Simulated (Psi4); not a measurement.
# U-r2SCAN/def2-SVPD run of C2H2FSi (SMILES C#C[SiH]F)

Aim: the vertical doublet–quartet gap of C2H2FSi at U-r2SCAN/def2-SVPD, from 2 runs. The job is set up through a QCSchema input.

Program for the calculation: Psi4 1.11.

1 further run of the same task is left out (set aside as unsound or not needed).

### Step 1. The system as given

The species is C2H2FSi (6 atoms), meant as a doublet with charge 0. As SMILES, `C#C[SiH]F`. Geometry: relaxed at PBE0-D4/def2-TZVP.

Bond lengths: C1–C2 1.209 Å, C2–Si3 1.806 Å, Si3–F4 1.599 Å, C1–H5 1.066 Å, Si3–H6 1.485 Å. Angles: C1–C2–Si3 173.2°, C2–Si3–F4 109.8°, C2–C1–H5 179.1°, C2–Si3–H6 111.2°, F4–Si3–H6 108.3°.

### Step 2. Energy and gradient at U-r2SCAN/def2-SVPD

File input.json:

```json
{
 "schema_name": "qcschema_input",
 "schema_version": 1,
 "molecule": {
  "schema_name": "qcschema_molecule",
  "schema_version": 2,
  "symbols": ["C", "C", "Si", "F", "H", "H"],
  "geometry": [0.22317666, -1.28501376, -3.03433324, 0.22752303, -0.40383447, -0.92615477, 0.63929435, 0.88193518, 2.20871189, -0.90328909, -0.77913408, 4.20804213, 0.18953953, -2.05828969, -4.89495758, -0.29687597, 3.52320539, 2.35138622],
  "molecular_charge": 0,
  "molecular_multiplicity": 2,
  "fix_symmetry": "c1"
 },
 "driver": "gradient",
 "model": {
  "method": "r2scan",
  "basis": "def2-SVPD"
 },
 "keywords": {
  "reference": "uks",
  "puream": true,
  "e_convergence": 1e-09,
  "d_convergence": 1e-08,
  "scf_type": "pk",
  "dft_radial_points": 99,
  "dft_spherical_points": 590,
  "maxiter": 200,
  "scf_properties": ["LOWDIN_CHARGES", "DIPOLE", "QUADRUPOLE"]
 }
}
```

Command:

```console
$ psi4 --qcschema input.json -n 1 --memory 1600MB
```

stdout:

```text
[...]
  Running in c1 symmetry.
[...]
  Nuclear repulsion =  130.576000817599208
[...]
  Multiplicity = 2
[...]
  Nalpha       = 19
  Nbeta        = 18
[...]
    Number of basis functions: 103
[...]
   @UKS iter   1:  -466.04323866835057   -2.55589e-01   7.11208e-03 DIIS/ADIIS
[...]
   @UKS iter  17:  -466.35690418438725   -9.89075e-12   7.90397e-09 DIIS
[...]
   @S^2 Observed:                7.567837587E-01
[...]
    Orbital Energies [Eh]
    ---------------------
    Alpha Occupied:
       1A    -65.889058     2A    -24.506865     3A    -10.082527
       4A    -10.059677     5A     -5.270277     6A     -3.618088
       7A     -3.616569     8A     -3.613232     9A     -1.142232
      10A     -0.729102    11A     -0.562278    12A     -0.510261
      13A     -0.446518    14A     -0.424972    15A     -0.414619
      16A     -0.354092    17A     -0.300643    18A     -0.290702
      19A     -0.208597
    Alpha Virtual:
      20A     -0.060484    21A     -0.032307    22A      0.032388
      23A      0.040551    24A      0.048516    25A      0.071946
[...]
  @UKS Final Energy:  -466.35690418438725
   => Energetics <=
    Nuclear Repulsion Energy =            130.5760008175992084
    One-Electron Energy =                -902.5826946558202053
    Two-Electron Energy =                 348.4224091614663621
    DFT Exchange-Correlation Energy =     -42.7726195076325553
    Empirical Dispersion Energy =           0.0000000000000000
    VV10 Nonlocal Energy =                  0.0000000000000000
    Total Energy =                       -466.3569041843872469
[...]
 Multipole Moments:
 ------------------------------------------------------------------------------------
     Multipole            Electronic (a.u.)      Nuclear  (a.u.)        Total (a.u.)
 ------------------------------------------------------------------------------------
 L = 1.  Multiply by 2.5417464519 to convert [e a0] to [Debye]
 Dipole X            :         -0.1413507            0.3634083            0.2220576
 Dipole Y            :         -1.0474429            1.1874886            0.1400457
 Dipole Z            :          3.3581774           -3.9704923           -0.6123150
 Magnitude           :                                                    0.6662221
 L = 2.  Multiply by 1.3450342976 to convert [e a0^2] to [Debye ang]
 Quadrupole XX       :        -36.5132544           13.4865847          -23.0266698
 Quadrupole XY       :        -11.0126404           10.8389250           -0.1737154
[...]
  -Total Gradient:
     Atom            X                  Y                   Z
    ------   -----------------  -----------------  -----------------
       1       -0.000239997261     0.009187085838     0.022239962032
       2       -0.000011743095    -0.010459440043    -0.025000568646
       3       -0.014916824891    -0.014364317975     0.016385308944
       4        0.014377335406     0.015307628544    -0.019140380185
       5        0.000227584992     0.002532535975     0.005959842479
       6        0.000612432548    -0.002078631617    -0.000482238436
[...]
```

The result, in JSON:

```text
{
 "driver": "gradient",
 "model": {
  "method": "r2scan",
  "basis": "def2-SVPD"
 },
 "success": true,
 "return_result": [-0.0002399972605082526, 0.009187085837934553, 0.02223996203179382, -1.1743094767202589e-05, -0.010459440042918988, -0.025000568645771187, -0.014916824891457292, -0.014364317975421537, 0.016385308943805417, 0.014377335406329128, 0.015307628544199897, -0.01914038018520184, 0.00022758499151579598, 0.0025325359754382465, 0.005959842478970856, 0.0006124325482911169, -0.002078631616764637, -0.0004822384361300872],
 "properties": {
  "calcinfo_nbasis": 103,
  "calcinfo_nmo": 103,
  "calcinfo_nalpha": 19,
  "calcinfo_nbeta": 18,
  "calcinfo_natom": 6,
  "nuclear_repulsion_energy": 130.5760008175992,
  "return_energy": -466.35690418438725,
  "return_gradient": [-0.0002399972605082526, 0.009187085837934553, 0.02223996203179382, -1.1743094767202589e-05, -0.010459440042918988, -0.025000568645771187, -0.014916824891457292, -0.014364317975421537, 0.016385308943805417, 0.014377335406329128, 0.015307628544199897, -0.01914038018520184, 0.00022758499151579598, 0.0025325359754382465, 0.005959842478970856, 0.0006124325482911169, -0.002078631616764637, -0.0004822384361300872],
  "scf_one_electron_energy": -902.5826946558202,
  "scf_two_electron_energy": 348.42240916146636,
  "scf_xc_energy": -42.772619507632555,
  "scf_dipole_moment": [0.22205756717164987, 0.14004565178323913, -0.6123149528113387],
  "scf_total_energy": -466.35690418438725,
  "scf_total_gradient": [-0.0002399972605082526, 0.009187085837934553, 0.02223996203179382, -1.1743094767202589e-05, -0.010459440042918988, -0.025000568645771187, -0.014916824891457292, -0.014364317975421537, 0.016385308943805417, 0.014377335406329128, 0.015307628544199897, -0.01914038018520184, 0.00022758499151579598, 0.0025325359754382465, 0.005959842478970856, 0.0006124325482911169, -0.002078631616764637, -0.0004822384361300872],
  "scf_iterations": 17
 }
}
```

Wall time 72 s (1 thread of Intel Xeon Platinum 8488C (Sapphire Rapids), shared host); peak memory 0.71 GiB.

### Step 3. The quartet, same level

File job.json:

```json
{
  "schema_name": "qcschema_input",
  "schema_version": 1,
  "molecule": {
    "schema_name": "qcschema_molecule",
    "schema_version": 2,
    "symbols": ["C", "C", "Si", "F", "H", "H"],
    "geometry": [0.22317666, -1.28501376, -3.03433324, 0.22752303, -0.40383447, -0.92615477, 0.63929435, 0.88193518, 2.20871189, -0.90328909, -0.77913408, 4.20804213, 0.18953953, -2.05828969, -4.89495758, -0.29687597, 3.52320539, 2.35138622],
    "molecular_charge": 0,
    "molecular_multiplicity": 4,
    "fix_symmetry": "c1"
  },
  "driver": "gradient",
  "model": {
    "method": "r2scan",
    "basis": "def2-SVPD"
  },
  "keywords": {
    "reference": "uks",
    "puream": true,
    "e_convergence": 1e-09,
    "d_convergence": 1e-08,
    "scf_type": "pk",
    "dft_radial_points": 99,
    "dft_spherical_points": 590,
    "maxiter": 200,
    "scf_properties": ["WIBERG_LOWDIN_INDICES", "MAYER_INDICES", "LOWDIN_CHARGES"]
  }
}
```

Command:

```console
$ psi4 --qcschema job.json -n 1 --memory 1600MB
```

stdout, cut to the lines that bear on the results:

```text
[...]
  Running in c1 symmetry.
[...]
  Nuclear repulsion =  130.576000817599208
[...]
  Multiplicity = 4
[...]
  Nalpha       = 20
  Nbeta        = 17
[...]
    Number of basis functions: 103
[...]
   @UKS iter   1:  -465.50536693438477    2.82283e-01   9.22393e-03 DIIS/ADIIS
[...]
   @UKS iter  20:  -466.18030676741830   -1.11413e-11   7.98701e-09 DIIS
[...]
   @S^2 Observed:                3.764399845E+00
[...]
  @UKS Final Energy:  -466.18030676741830
   => Energetics <=
    Nuclear Repulsion Energy =            130.5760008175992084
    One-Electron Energy =                -902.2908767296985388
    Two-Electron Energy =                 348.3549956406874344
    DFT Exchange-Correlation Energy =     -42.8204264960063483
    Empirical Dispersion Energy =           0.0000000000000000
    VV10 Nonlocal Energy =                  0.0000000000000000
    Total Energy =                       -466.1803067674183012
[...]
 Multipole Moments:
 ------------------------------------------------------------------------------------
     Multipole            Electronic (a.u.)      Nuclear  (a.u.)        Total (a.u.)
 ------------------------------------------------------------------------------------
 L = 1.  Multiply by 2.5417464519 to convert [e a0] to [Debye]
 Dipole X            :         -0.1783326            0.3634083            0.1850757
 Dipole Y            :         -1.1770795            1.1874886            0.0104091
 Dipole Z            :          3.0673190           -3.9704923           -0.9031733
 Magnitude           :                                                    0.9219997
[...]
  -Total Gradient:
     Atom            X                  Y                   Z
    ------   -----------------  -----------------  -----------------
       1        0.002796321355     0.087896774815     0.210855165564
       2       -0.006372976090    -0.092811831433    -0.217431273823
       3       -0.017877158204    -0.011637088972     0.033192104611
       4        0.019335944633     0.016786346442    -0.027806038770
       5       -0.000232368053     0.002198528932     0.004377786912
       6        0.002363020534    -0.002321286439    -0.003148371147
[...]
```

The result, in JSON:

```text
{
 "driver": "gradient",
 "model": {
  "method": "r2scan",
  "basis": "def2-SVPD"
 },
 "success": true,
 "return_result": [0.0027963213547637575, 0.08789677481459535, 0.2108551655639071, -0.006372976090359736, -0.09281183143334945, -0.2174312738230175, -0.017877158204286453, -0.011637088972307676, 0.03319210461146628, 0.019335944632720023, 0.01678634644162083, -0.02780603877001711, -0.0002323680525564819, 0.002198528932204638, 0.004377786912017234, 0.0023630205341564486, -0.0023212864391040644, -0.003148371146866992],
 "properties": {
  "calcinfo_nbasis": 103,
  "calcinfo_nmo": 103,
  "calcinfo_nalpha": 20,
  "calcinfo_nbeta": 17,
  "calcinfo_natom": 6,
  "nuclear_repulsion_energy": 130.5760008175992,
  "return_energy": -466.1803067674183,
  "return_gradient": [0.0027963213547637575, 0.08789677481459535, 0.2108551655639071, -0.006372976090359736, -0.09281183143334945, -0.2174312738230175, -0.017877158204286453, -0.011637088972307676, 0.03319210461146628, 0.019335944632720023, 0.01678634644162083, -0.02780603877001711, -0.0002323680525564819, 0.002198528932204638, 0.004377786912017234, 0.0023630205341564486, -0.0023212864391040644, -0.003148371146866992],
  "scf_one_electron_energy": -902.2908767296985,
  "scf_two_electron_energy": 348.35499564068743,
  "scf_xc_energy": -42.82042649600635,
  "scf_dipole_moment": [0.18507566715593665, 0.010409051742719999, -0.903173331946511],
  "scf_total_energy": -466.1803067674183,
  "scf_total_gradient": [0.0027963213547637575, 0.08789677481459535, 0.2108551655639071, -0.006372976090359736, -0.09281183143334945, -0.2174312738230175, -0.017877158204286453, -0.011637088972307676, 0.03319210461146628, 0.019335944632720023, 0.01678634644162083, -0.02780603877001711, -0.0002323680525564819, 0.002198528932204638, 0.004377786912017234, 0.0023630205341564486, -0.0023212864391040644, -0.003148371146866992],
  "scf_iterations": 20
 }
}
```

Wall time 87 s (1 thread of Intel Xeon Platinum 8488C (Sapphire Rapids), shared host); peak memory 0.71 GiB.

### Step 4. Summary of results

Level: U-r2SCAN/def2-SVPD.

| quantity | value |
| --- | --- |
| doublet: total energy | -466.35690 Eh |
| doublet: dipole moment | 1.69 D |
| doublet: HOMO energy (highest over α and β) | -5.68 eV |
| doublet: LUMO energy (lowest over α and β) | -3.23 eV |
| doublet: ⟨S²⟩ | 0.757 |
| doublet: largest force on an atom | 1.461 eV/Å |
| quartet: total energy | -466.18031 Eh |
| quartet: dipole moment | 2.34 D |
| quartet: HOMO energy (highest over α and β) | -3.26 eV |
| quartet: ⟨S²⟩ | 3.764 |
| quartet: largest force on an atom | 12.161 eV/Å |
| vertical energy of the quartet above the doublet | 4.805 eV |

In words: At this shape the quartet lies 4.81 eV (464 kJ/mol) above the doublet. The largest force (doublet) is 1.46 eV/Å: the shape isn't a stationary point for this species at this level.
